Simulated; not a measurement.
# Palladium, hcp under PBE: from relaxation to bulk modulus, part 3 of 4

What does PBE give for palladium in the hcp structure? We relax it, solve it on a dense k-mesh, switch on spin-orbit coupling, then scale the cell to 7 volumes from 88 to 112 % of the relaxed one and try a fit of the equation of state. The start is ferromagnetic. The k-meshes are 13×13×7 for the relaxation; 21×21×11 for the dense run; 13×13×7 for spin-orbit coupling; 15×15×8 for the volumes.

DFT, PBE, plane waves (420 eV) with PAW, scalar-relativistic. Earlier steps stand in the parts before.

## Step 4: A two-component run at the same geometry

This is Pd in the hcp structure; at room conditions it is fcc.

input.yaml

```yaml
crystal:
  lattice:
    - [2.772265934, 0.0, 0.0]
    - [-1.386132967, 2.4008527249, 0.0]
    - [0.0, 0.0, 4.6351347339]
  atoms:
    - { symbol: Pd, position: [0.3333333333, 0.6666666667, 0.25], spin: 0.329, spin_axis: [0, 0, 1] }
    - { symbol: Pd, position: [0.6666666667, 0.3333333333, 0.75], spin: 0.329, spin_axis: [0, 0, 1] }
hamiltonian:
  xc: pbe
  pseudopotentials:
    kind: paw_fr
    paw:
      Pd: "pseudopotentials/Pd.paw"
basis:
  ecutwfc: 420
  fft_grid_basis: typed
kpoints:
  mp_grid: { grid: [13, 13, 7], shift: [0, 0, 0] }
magnetization:
  noncollinear: true
  spin_orbit: true
scf:
  occupations: { method: fermi_dirac, width: 0.05 }
output:
  write_density: true
  write_potential: true
  elf: true
  volumetric_format: npy
```

On the command line:

```console
$ dft run input.yaml --threads 1 --pin off --max-ram 3584MiB --backend cpu --events-out ev --progress --plain --runs-dir out
```

The log of the run:

```text
Engine: dft, x86_64-unknown-linux-gnu
Pseudopotentials: kind: paw_fr
Pseudopotential: Pd, paw_fr, valence charge 18, recommended cutoff 420 eV (normal), <dir>
Functional definition: PBE
  parameter kappa = 0.804
  parameter beta = 0.06672455060314922
  exchange = pbe_x(kappa = kappa, mu = beta*pi^2/3)
  correlation = pbe_c(beta = beta)
Crystal: 2 atoms, lattice volume = 30.851 Å³
Basis set: ecut = 420 eV, 591 PW (Γ)
Bands: 44, of which v1, the nominal top of the filled ones, is band 36 counted from 1 (35 counted from 0)
Symmetry: 12 space group operations + 12 with time reversal
Magnetic group: BNS 194.270 (UNI 1500), of the structure as read, at distance tolerance 3.1e-5 Å
k-points: 84 of 1183 (time reversal used)
Projection manifold: j_resolved (fully-relativistic pseudo-atomic orbitals)
Non-local potential: Pd, projectors of the file, l = 0: 2, l = 1: 4, l = 2: 4, l = 3: 2
PAW form: soft (Blöchl's): semilocal exchange-correlation on the pseudo side does not see the compensation charge
PAW one-centre angular grid: Pd, 590 points (default); XC on 64 Gauss nodes
Initial density: superposition of atomic densities (chi_scale 0.1, normalization cell)
Starting moments: Σ|m| = 0.658 μB on 2 of 2 sites
Initial wavefunctions: pseudopotential atomic-orbital guess
Functional: x = pbe(κ = 0.804, μ = 0.2195149727645171), c = pbe(β = 0.06672455060314922)
SCF iter   1: F=—  HF=-13951.647051 eV  |F-HF|=—  |Δ(HF+E_count)|=         —  Δρ=1.50e-1  dr2=7.10e0  dr2_m=1.49e-2  ethr=3.10e-3  |M|=4.61e-1 ∫|m|=4.72e-1 μB  |m|>n=0.0e0 m-floor=0.0e0 τ_xc=3.1e-16 mc-row=0.0e0  β_m=0.30  ⟨swp⟩=8.7  Hψ=18994  notcnv=0  defer=17
preconditioner: auto → Kerker (q_TF=auto, 2.799 Å⁻¹)  [metal: Δε(μ)=0.007 eV  Ē_g=8.680 eV  σ=0.050 eV  W_gap=0.03  n_scr=10 (ndim 8)  ℏωp=29.9 eV  f_vac=0.000  D(μ)=4.24/eV (n_scr^D=66)]
spin=Noncollinear: Kerker preconditioning applied to the charge; magnetization (m_x, m_y, m_z) channels mix plain (no charge-response kernel on spin).
SCF iter   2: F=—  HF=-13950.398478 eV  |F-HF|=—  |Δ(HF+E_count)|=    1.25e0  Δρ=8.78e-2  dr2=2.45e0  dr2_m=6.96e-3  ethr=3.10e-3  |M|=4.58e-1 ∫|m|=4.74e-1 μB  |m|>n=0.0e0 m-floor=0.0e0 τ_xc=3.1e-5 mc-row=0.0e0  β_m=0.30  ⟨swp⟩=2.0  Hψ=6361  notcnv=0  defer=165
SCF iter   3: F=—  HF=-13949.791485 eV  |F-HF|=—  |Δ(HF+E_count)|=   6.07e-1  Δρ=2.96e-2  dr2=1.05e-1  dr2_m=2.52e-3  ethr=3.10e-3  |M|=4.70e-1 ∫|m|=4.87e-1 μB  |m|>n=0.0e0 m-floor=0.0e0 τ_xc=4.3e-5 mc-row=0.0e0  β_m=0.30  ⟨swp⟩=2.7  Hψ=6463  notcnv=0  defer=165
SCF iter   4: F=—  HF=-13949.799915 eV  |F-HF|=—  |Δ(HF+E_count)|=   8.43e-3  Δρ=8.66e-3  dr2=2.56e-2  dr2_m=1.69e-3  ethr=2.91e-4  |M|=4.60e-1 ∫|m|=4.78e-1 μB  |m|>n=0.0e0 m-floor=0.0e0 τ_xc=4.8e-5 mc-row=0.0e0  β_m=0.30  ⟨swp⟩=2.0  Hψ=7526  notcnv=0  defer=202
SCF iter   5: F=—  HF=-13949.796106 eV  |F-HF|=—  |Δ(HF+E_count)|=   3.81e-3  Δρ=4.00e-3  dr2=1.38e-3  dr2_m=1.13e-3  ethr=7.11e-5  |M|=4.49e-1 ∫|m|=4.71e-1 μB  |m|>n=0.0e0 m-floor=0.0e0 τ_xc=5.3e-5 mc-row=0.0e0  β_m=0.30  ⟨swp⟩=2.0  Hψ=5531  notcnv=0  defer=202
SCF iter   6: F=—  HF=-13949.796877 eV  |F-HF|=—  |Δ(HF+E_count)|=   7.72e-4  Δρ=3.30e-3  dr2=5.93e-4  dr2_m=7.72e-4  ethr=3.85e-6  |M|=4.41e-1 ∫|m|=4.64e-1 μB  |m|>n=0.0e0 m-floor=0.0e0 τ_xc=5.9e-5 mc-row=0.0e0  β_m=0.30  ⟨swp⟩=2.6  Hψ=6526  notcnv=0  defer=202
SCF iter   7: F=—  HF=-13949.796886 eV  |F-HF|=—  |Δ(HF+E_count)|=   9.08e-6  Δρ=2.81e-3  dr2=3.32e-5  dr2_m=5.57e-4  ethr=1.65e-6  |M|=4.34e-1 ∫|m|=4.57e-1 μB  |m|>n=0.0e0 m-floor=0.0e0 τ_xc=6.6e-5 mc-row=0.0e0  β_m=0.30  ⟨swp⟩=2.0  Hψ=4904  notcnv=0  defer=202
SCF iter   8: F=—  HF=-13949.796957 eV  |F-HF|=—  |Δ(HF+E_count)|=   7.10e-5  Δρ=2.41e-3  dr2=3.18e-6  dr2_m=4.12e-4  ethr=9.21e-8  |M|=4.27e-1 ∫|m|=4.51e-1 μB  |m|>n=0.0e0 m-floor=0.0e0 τ_xc=7.3e-5 mc-row=0.0e0  β_m=0.30  ⟨swp⟩=2.0  Hψ=6552  notcnv=0  defer=202
SCF iter   9: F=—  HF=-13949.797023 eV  |F-HF|=—  |Δ(HF+E_count)|=   6.52e-5  Δρ=2.15e-3  dr2=1.18e-6  dr2_m=3.27e-4  ethr=8.84e-9  |M|=4.20e-1 ∫|m|=4.45e-1 μB  |m|>n=0.0e0 m-floor=0.0e0 τ_xc=8.0e-5 mc-row=0.0e0  β_m=0.30  ⟨swp⟩=2.1  Hψ=6358  notcnv=0  defer=202
Mixer restart at iter 9: flushing history
spin-set hold released at iteration 9 (site moments contracting): the magnetisation degrees of freedom join the quasi-Newton model from the next iteration; the mixer history was flushed
SCF iter  10: F=—  HF=-13949.797072 eV  |F-HF|=—  |Δ(HF+E_count)|=   4.93e-5  Δρ=1.95e-3  dr2=1.03e-6  dr2_m=2.68e-4  ethr=3.28e-9  |M|=4.14e-1 ∫|m|=4.39e-1 μB  |m|>n=0.0e0 m-floor=0.0e0 τ_xc=8.5e-5 mc-row=0.0e0  β_m=0.27  ⟨swp⟩=2.3  Hψ=6017  notcnv=0  defer=202
SCF iter  11: F=—  HF=-13949.797202 eV  |F-HF|=—  |Δ(HF+E_count)|=   1.31e-4  Δρ=1.48e-3  dr2=4.46e-7  dr2_m=1.54e-4  ethr=2.85e-9  |M|=3.90e-1 ∫|m|=4.15e-1 μB  |m|>n=0.0e0 m-floor=0.0e0 τ_xc=9.5e-5 mc-row=0.0e0  β_m=0.22  ⟨swp⟩=2.3  Hψ=6696  notcnv=0  defer=202
SCF iter  12: F=—  HF=-13949.797330 eV  |F-HF|=—  |Δ(HF+E_count)|=   1.28e-4  Δρ=1.12e-3  dr2=3.08e-6  dr2_m=8.93e-5  ethr=1.24e-9  |M|=3.60e-1 ∫|m|=3.83e-1 μB  |m|>n=0.0e0 m-floor=0.0e0 τ_xc=9.4e-5 mc-row=0.0e0  β_m=0.26  ⟨swp⟩=3.1  Hψ=8060  notcnv=0  defer=202
SCF iter  13: F=—  HF=-13949.797508 eV  |F-HF|=—  |Δ(HF+E_count)|=   1.78e-4  Δρ=7.42e-4  dr2=4.89e-6  dr2_m=3.90e-5  ethr=1.24e-9  |M|=3.03e-1 ∫|m|=3.23e-1 μB  |m|>n=0.0e0 m-floor=0.0e0 τ_xc=8.0e-5 mc-row=0.0e0  β_m=0.20  ⟨swp⟩=3.1  Hψ=8330  notcnv=0  defer=202
SCF iter  14: F=—  HF=-13949.797652 eV  |F-HF|=—  |Δ(HF+E_count)|=   1.44e-4  Δρ=5.65e-4  dr2=7.61e-7  dr2_m=2.27e-5  ethr=1.24e-9  |M|=2.43e-1 ∫|m|=2.60e-1 μB  |m|>n=0.0e0 m-floor=0.0e0 τ_xc=6.0e-5 mc-row=0.0e0  β_m=0.42  ⟨swp⟩=3.1  Hψ=8521  notcnv=0  defer=202
SCF iter  15: F=—  HF=-13949.797838 eV  |F-HF|=—  |Δ(HF+E_count)|=   1.86e-4  Δρ=3.13e-4  dr2=4.96e-6  dr2_m=7.06e-6  ethr=1.24e-9  |M|=1.03e-1 ∫|m|=1.09e-1 μB  |m|>n=0.0e0 m-floor=0.0e0 τ_xc=1.3e-5 mc-row=0.0e0  β_m=0.71  ⟨swp⟩=3.9  Hψ=10769  notcnv=0  defer=202
SCF iter  16: F=-13949.797843 eV  HF=-13949.797842 eV  |F-HF|=8.37e-7  |Δ(HF+E_count)|=   3.88e-6  Δρ=2.55e-4  dr2=1.18e-6  dr2_m=4.62e-6  ethr=1.24e-9  |M|=9.73e-2 ∫|m|=1.03e-1 μB  |m|>n=0.0e0 m-floor=0.0e0 τ_xc=7.0e-6 mc-row=0.0e0  β_m=0.86  ⟨swp⟩=2.0  Hψ=6774  notcnv=0  defer=202
SCF iter  17: F=-13949.797868 eV  HF=-13949.797868 eV  |F-HF|=1.16e-7  |Δ(HF+E_count)|=   2.62e-5  Δρ=1.14e-4  dr2=8.19e-7  dr2_m=9.11e-7  ethr=1.24e-9  |M|=3.97e-2 ∫|m|=4.20e-2 μB  |m|>n=0.0e0 m-floor=0.0e0 τ_xc=1.0e-6 mc-row=0.0e0  β_m=0.93  ⟨swp⟩=3.0  Hψ=8328  notcnv=0  defer=202
SCF iter  18: F=-13949.797873 eV  HF=-13949.797873 eV  |F-HF|=8.02e-9  |Δ(HF+E_count)|=   4.75e-6  Δρ=2.32e-5  dr2=2.55e-8  dr2_m=4.23e-8  ethr=2.78e-10  |M|=8.69e-3 ∫|m|=9.19e-3 μB  |m|>n=0.0e0 m-floor=0.0e0 τ_xc=2.8e-8 mc-row=0.0e0  β_m=0.96  ⟨swp⟩=5.6  Hψ=15005  notcnv=0
SCF iter  19: F=-13949.797873 eV  HF=-13949.797873 eV  |F-HF|=3.39e-9  |Δ(HF+E_count)|=   2.43e-7  Δρ=4.64e-6  dr2=5.44e-9  dr2_m=1.36e-9  ethr=7.08e-11  |M|=1.77e-3 ∫|m|=1.89e-3 μB  |m|>n=0.0e0 m-floor=0.0e0 τ_xc=1.4e-9 mc-row=0.0e0  β_m=0.93  ⟨swp⟩=4.0  Hψ=12028  notcnv=0
SCF iter  20: F=-13949.797873 eV  HF=-13949.797873 eV  |F-HF|=3.09e-11  |Δ(HF+E_count)|=  1.80e-10  Δρ=3.69e-6  dr2=7.85e-10  dr2_m=9.69e-10  ethr=1.51e-11  |M|=1.76e-3 ∫|m|=1.87e-3 μB  |m|>n=0.0e0 m-floor=0.0e0 τ_xc=2.0e-9 mc-row=0.0e0  β_m=0.97  ⟨swp⟩=2.1  Hψ=7208  notcnv=0
SCF iter  21: F=-13949.797873 eV  HF=-13949.797873 eV  |F-HF|=1.09e-11  |Δ(HF+E_count)|=   9.83e-9  Δρ=8.94e-7  dr2=4.53e-11  dr2_m=3.34e-12  ethr=2.18e-12  |M|=1.07e-4 ∫|m|=1.13e-4 μB  |m|>n=0.0e0 m-floor=0.0e0 τ_xc=6.8e-12 mc-row=0.0e0  ⟨swp⟩=3.2  Hψ=10335  notcnv=0
at 1 of the mixer's solves, the last at iteration 15, it left a direction of its history that read negative out of its fit and stepped the other way along it
WARN: the starting moments were not kept: the SCF closed with an absolute magnetisation of 1.1e-4 μB, where they sum to 0.658 μB in size (2 sites). That is at most 0.1 of that sum. Measured as dr2_m measures the in/out step, that magnetisation stands 4.6e-9 eV from none, at or under the dr2_threshold of 1.0e-7 eV: it is no larger than a step whose dr2_m would equal this threshold. The system may hold no moment; this SCF shows only that its start led to no more than that. To try another start: raise the starting moments (crystal.atoms[].spin, magnetization.per_species, magnetization.initial_magnetization, or on a non-collinear deck that types none of these the spinor_matrix: blocks that start its atoms; where the total moment is fixed, keep their sum and leave initial_magnetization as it is; typed ones take the place of any that the run laid by itself, positive ones on a crystal's lanthanoids without a Hubbard term where scf.initial_density.shell_occupations: [] is typed) or, if the notice of its spin-set hold's release reads "site moments contracting" or "site moments show no strong build", lengthen the hold (scf.mixing.spin_hold: { on: { confirm: 4 } }). Each may lead to a state that holds a moment. A second SCF, from the converged charge density, with the starting moments and any scf.initial_density.shell_occupations laid on it anew, would have followed, and was not run: the deck does not ask for one (magnetization.retry_lost_moments is false, the default). To let it run, set magnetization.retry_lost_moments: true and run the deck again, where that key's refused combinations let it; where memory then withholds it, that run's warning says so.
SCF 1 converged in 21 iterations: F = -13949.797873 eV  dr2 = 4.53e-11
SCF converged after 21 iterations
Magnetization: |M| = 0.0001 μB,  M = (-0.0000, -0.0000, -0.0001) μB
Absolute magnetization: 0.0001 μB (∫|m|, with the PAW one-centre terms)
  site 0: m = (-0.0000, +0.0000, -0.0001) μB, |m| = 0.0001 μB  (R = 1.14 Å)
  site 1: m = (+0.0000, -0.0000, -0.0001) μB, |m| = 0.0001 μB  (R = 1.14 Å)
Free energy (F): -13949.797873 eV
Harris-Foulkes:  -13949.797873 eV  (|F-HF|=1.09e-11)
Internal energy: -13949.758453 eV  (E = F + TS)
E sigma→0 (E₀):  -13949.778163 eV
Entropy (-TS):   -0.039420 eV (-19.710 meV/atom)
Fermi energy:    18.691963 eV
--- Per-component energies (eV) ---
  E_band       = -309.491965
  E_kinetic    = 1026.129575
  E_local      = -3623.440486  (includes V_loc(G=0)·N_el)
  E_nonlocal   = 432.314872
  E_hartree    = 1468.031461
  E_xc         = -336.832786
  E_vxc        = -422.544889  (∫ρ·V_xc dr)
  E_paw        = -7503.292878  (= ΣΔE_a)
  E_vpaw       = -658.014434  (= ΣTr[D̂ρ^β])
  E_aug_tail   = 0.000417  (compensation charges beyond the density's cutoff)
  E_ewald      = -5412.668628
  E_smearing   = -0.039420  (= −TS)
  E_closure    = -0.000000  (closes the sum)
  Σ components = -13949.797873   (vs F -13949.797873, Δ=0.00e0)
--- Band table (eV; the first three rows and the last of 84) ---
  k-point 0: bands = ["-65.2913", "-65.2913", "-65.2516", "-65.2516", "-34.0695", "-34.0695", "-33.9553", "-33.9552", "-29.6773", "-29.6773", "-29.5061", "-29.5060", "-29.4580", "-29.4580", "-29.4231", "-29.4230", "11.8406", "11.8406", "13.6697", "13.6697", "15.8435", "15.8435", "15.9025", "15.9025", "16.1974", "16.1975", "16.2856", "16.2857", "16.6171", "16.6171", "17.0634", "17.0634", "17.2570", "17.2570", "18.3302", "18.3302", "18.5682", "18.5682", "19.5563", "19.5563", "25.2849", "25.2849", "35.6342", "35.6342"]
  k-point 1: bands = ["-65.2894", "-65.2893", "-65.2536", "-65.2536", "-34.0637", "-34.0637", "-33.9608", "-33.9608", "-29.6651", "-29.6651", "-29.5037", "-29.5036", "-29.4604", "-29.4604", "-29.4360", "-29.4360", "12.0113", "12.0113", "13.6959", "13.6959", "15.7997", "15.7998", "15.8766", "15.8766", "16.1575", "16.1575", "16.2398", "16.2398", "16.5583", "16.5584", "17.1951", "17.1952", "17.3636", "17.3636", "18.3022", "18.3023", "18.5387", "18.5387", "18.8229", "18.8229", "26.2969", "26.2969", "35.2967", "35.2967"]
  k-point 2: bands = ["-65.2839", "-65.2838", "-65.2591", "-65.2591", "-34.0476", "-34.0476", "-33.9764", "-33.9764", "-29.6307", "-29.6307", "-29.4971", "-29.4970", "-29.4722", "-29.4722", "-29.4671", "-29.4671", "12.4903", "12.4903", "13.7317", "13.7317", "15.7159", "15.7160", "15.8432", "15.8432", "16.0549", "16.0549", "16.1812", "16.1812", "16.4172", "16.4172", "17.4107", "17.4108", "17.4893", "17.4894", "17.6285", "17.6285", "18.2654", "18.2654", "18.4347", "18.4348", "28.4846", "28.4847", "34.6834", "34.6834"]
  k-point 83: bands = ["-65.2352", "-65.2351", "-65.2343", "-65.2343", "-34.1130", "-34.1130", "-34.1104", "-34.1104", "-29.7454", "-29.7454", "-29.7049", "-29.7048", "-29.5902", "-29.5902", "-29.5507", "-29.5507", "14.7183", "14.7183", "14.7935", "14.7935", "15.2367", "15.2367", "15.3437", "15.3437", "15.9221", "15.9221", "16.1501", "16.1502", "16.8597", "16.8597", "17.1957", "17.1957", "18.4611", "18.4612", "18.5855", "18.5855", "24.5250", "24.5250", "25.1564", "25.1565", "27.2507", "27.2508", "27.5621", "27.5621"]
```

Wall time 99 s (1 thread of Intel Xeon Platinum 8259CL at 2.50GHz (Skylake/Cascade Lake), shared host); peak memory 0.58 GiB.

Side by side:

```
                          scalar-relativistic      with spin-orbit coupling
         k-mesh                      21×21×11                       13×13×7
gap on the mesh  none (levels filled in part)  none (levels filled in part)
 magnetic state                 ferromagnetic                  non-magnetic
```

The meshes differ, so small differences between the columns need not come from spin-orbit coupling.

Density in a lattice plane of the grid's cell (edges 2.77 and 4.64 Å, at 0.333 of the third edge), which holds Pd.

Ten even steps from '0' (0.18 e/Å³) to '9' (13.67 e/Å³):
```
00000000000000
00000001222100
00000013566420
00000025898741
00000036999852
00000025898741
00000013566420
00000001222100
00000000000000
00000000000000
00000000000000
00000000000000
00000000000000
00110000000000
01110000000000
00110000000000
00000000000000
00000000000000
00000000000000
00000000000000
```
Columns run along the first of these edges and rows up along the second, over one cell in 14 and 20 even steps from the bottom left corner. Atoms in the plane (fractional): Pd at (0.67, 0.75).

ELF in the same plane.

Values, 12 rows by 8 columns:
```
0.19 0.19 0.18 0.22 0.36 0.44 0.42 0.31
0.28 0.19 0.20 0.37 0.55 0.48 0.51 0.51
0.33 0.20 0.22 0.42 0.51 0.28 0.35 0.51
0.28 0.19 0.20 0.37 0.55 0.48 0.51 0.51
0.19 0.19 0.18 0.22 0.36 0.44 0.42 0.31
0.18 0.18 0.18 0.18 0.18 0.19 0.19 0.18
0.19 0.21 0.21 0.19 0.20 0.20 0.20 0.19
0.28 0.36 0.35 0.25 0.19 0.20 0.20 0.20
0.33 0.42 0.41 0.29 0.19 0.20 0.20 0.21
0.28 0.36 0.35 0.25 0.19 0.20 0.20 0.20
0.19 0.21 0.21 0.19 0.20 0.20 0.20 0.19
0.18 0.18 0.18 0.18 0.18 0.19 0.19 0.18
```
Columns run along the first of these edges and rows up along the second, over one cell in 8 and 12 even steps from the bottom left corner. Atoms in the plane (fractional): Pd at (0.67, 0.75).

Both are smooth fields of the valence electrons: close to the nuclei they are not physical.

## Step 5: Volume × 0.88

input.yaml

```yaml
crystal:
  lattice:
    - [2.6566180091, 0.0, 0.0]
    - [-1.3283090045, 2.300698684, 0.0]
    - [0.0, 0.0, 4.4417753208]
  atoms:
    - { symbol: Pd, position: [0.3333333333, 0.6666666667, 0.25], spin: 0.329 }
    - { symbol: Pd, position: [0.6666666667, 0.3333333333, 0.75], spin: 0.329 }
hamiltonian:
  xc: pbe
  pseudopotentials:
    kind: paw
    paw:
      Pd: "pseudopotentials/Pd.paw"
basis:
  ecutwfc: 420
  fft_grid_basis: typed
kpoints:
  mp_grid: { grid: [15, 15, 8], shift: [0, 0, 0] }
magnetization:
  spin_polarized: true
scf:
  occupations: { method: fermi_dirac, width: 0.05 }
  lower_state_search: "off"
output:
  stress: true
```

On the command line:

```console
$ dft run input.yaml --threads 1 --pin off --max-ram 3584MiB --backend cpu --events-out ev --progress --plain --runs-dir out
```

The log of the run, cut to the lines that bear on the results:

```text
[...]
[... 3 set-up lines as earlier in the session ...]
[...]
Crystal: 2 atoms, lattice volume = 27.148 Å³
Basis set: ecut = 420 eV, 549 PW (Γ)
Bands: 23, of which v1, the nominal top of the filled ones, is band 18 counted from 1 (17 counted from 0)
[... 1 set-up line as earlier in the session ...]
[...]
Per-site moments (μB) at R_I (Å): [(-0.00041578169134275767, 1.0958549287461672), (-0.00041578169134264524, 1.0958549287461672)]
Free energy (F): -13945.363030 eV
[...]
E sigma→0 (E₀):  -13945.344063 eV
Entropy (-TS):   -0.037933 eV (-18.967 meV/atom)
Fermi energy:    22.144224 eV
[...]
--- Stress (GPa, compression-positive) ---
       29.567463       0.000000       0.000000
        0.000000      29.567463       0.000000
        0.000000       0.000000      29.454611
  P = ⅓ Tr σ = 29.5298 GPa (295.298 kbar)
```

Wall time 42 s (1 thread of Intel Xeon Platinum 8259CL at 2.50GHz (Skylake/Cascade Lake), shared host); peak memory 0.49 GiB.

## Step 6: Volume × 0.92

Edit input.yaml of step 5 so:

```diff
@@ -2,5 +2,5 @@
   lattice:
-    - [2.6566180091, 0.0, 0.0]
-    - [-1.3283090045, 2.300698684, 0.0]
-    - [0.0, 0.0, 4.4417753208]
+    - [2.6962748707, 0.0, 0.0]
+    - [-1.3481374354, 2.3350425336, 0.0]
+    - [0.0, 0.0, 4.5080802502]
   atoms:
```

On the command line:

```console
$ dft run input.yaml --threads 1 --pin off --max-ram 3584MiB --backend cpu --events-out ev --progress --plain --runs-dir out
```

The log of the run, cut to the lines that bear on the results:

```text
[...]
[... 3 set-up lines as earlier in the session ...]
[...]
Crystal: 2 atoms, lattice volume = 28.382 Å³
Basis set: ecut = 420 eV, 549 PW (Γ)
Bands: 23, of which v1, the nominal top of the filled ones, is band 18 counted from 1 (17 counted from 0)
[... 1 set-up line as earlier in the session ...]
[...]
Per-site moments (μB) at R_I (Å): [(0.18470532411799542, 1.1122133841609392), (0.18470532411799526, 1.1122133841609392)]
Free energy (F): -13945.540256 eV
[...]
E sigma→0 (E₀):  -13945.521681 eV
Entropy (-TS):   -0.037150 eV (-18.575 meV/atom)
Fermi energy:    20.883372 eV
[...]
--- Stress (GPa, compression-positive) ---
       17.169567       0.000000       0.000000
        0.000000      17.169567       0.000000
        0.000000       0.000000      16.803178
  P = ⅓ Tr σ = 17.0474 GPa (170.474 kbar)
```

It took 29 s on 1 thread of Intel Xeon Platinum 8259CL at 2.50GHz (Skylake/Cascade Lake), shared host; peak memory 0.48 GiB.

## Step 7: Volume × 0.96

Edit input.yaml of step 6 so:

```diff
@@ -2,5 +2,5 @@
   lattice:
-    - [2.6962748707, 0.0, 0.0]
-    - [-1.3481374354, 2.3350425336, 0.0]
-    - [0.0, 0.0, 4.5080802502]
+    - [2.7347982879, 0.0, 0.0]
+    - [-1.3673991439, 2.3684047915, 0.0]
+    - [0.0, 0.0, 4.5724900987]
   atoms:
@@ -26 +26,5 @@
   stress: true
+  write_density: true
+  write_potential: true
+  elf: true
+  volumetric_format: npy
```

On the command line:

```console
$ dft run input.yaml --threads 1 --pin off --max-ram 3584MiB --backend cpu --events-out ev --progress --plain --runs-dir out
```

The log of the run, cut to the lines that bear on the results:

```text
[...]
[... 3 set-up lines as earlier in the session ...]
[...]
Crystal: 2 atoms, lattice volume = 29.617 Å³
Basis set: ecut = 420 eV, 573 PW (Γ)
Bands: 23, of which v1, the nominal top of the filled ones, is band 18 counted from 1 (17 counted from 0)
[... 1 set-up line as earlier in the session ...]
[...]
Free energy (F): -13945.632963 eV
[...]
E sigma→0 (E₀):  -13945.615211 eV
Entropy (-TS):   -0.035505 eV (-17.753 meV/atom)
Fermi energy:    19.733351 eV
[...]
--- Stress (GPa, compression-positive) ---
        7.640971       0.000000      -0.000000
        0.000000       7.640971      -0.000000
       -0.000000      -0.000000       7.018804
  P = ⅓ Tr σ = 7.4336 GPa (74.336 kbar)
--- Band table (eV; the first three rows and the last of 270) ---
[... band rows left out ...]
[...]
```

Run time: 39 s. Hardware: 1 thread of Intel Xeon Platinum 8259CL at 2.50GHz (Skylake/Cascade Lake), shared host; peak memory 0.5 GiB.

(Continued in part 4 of 4.)
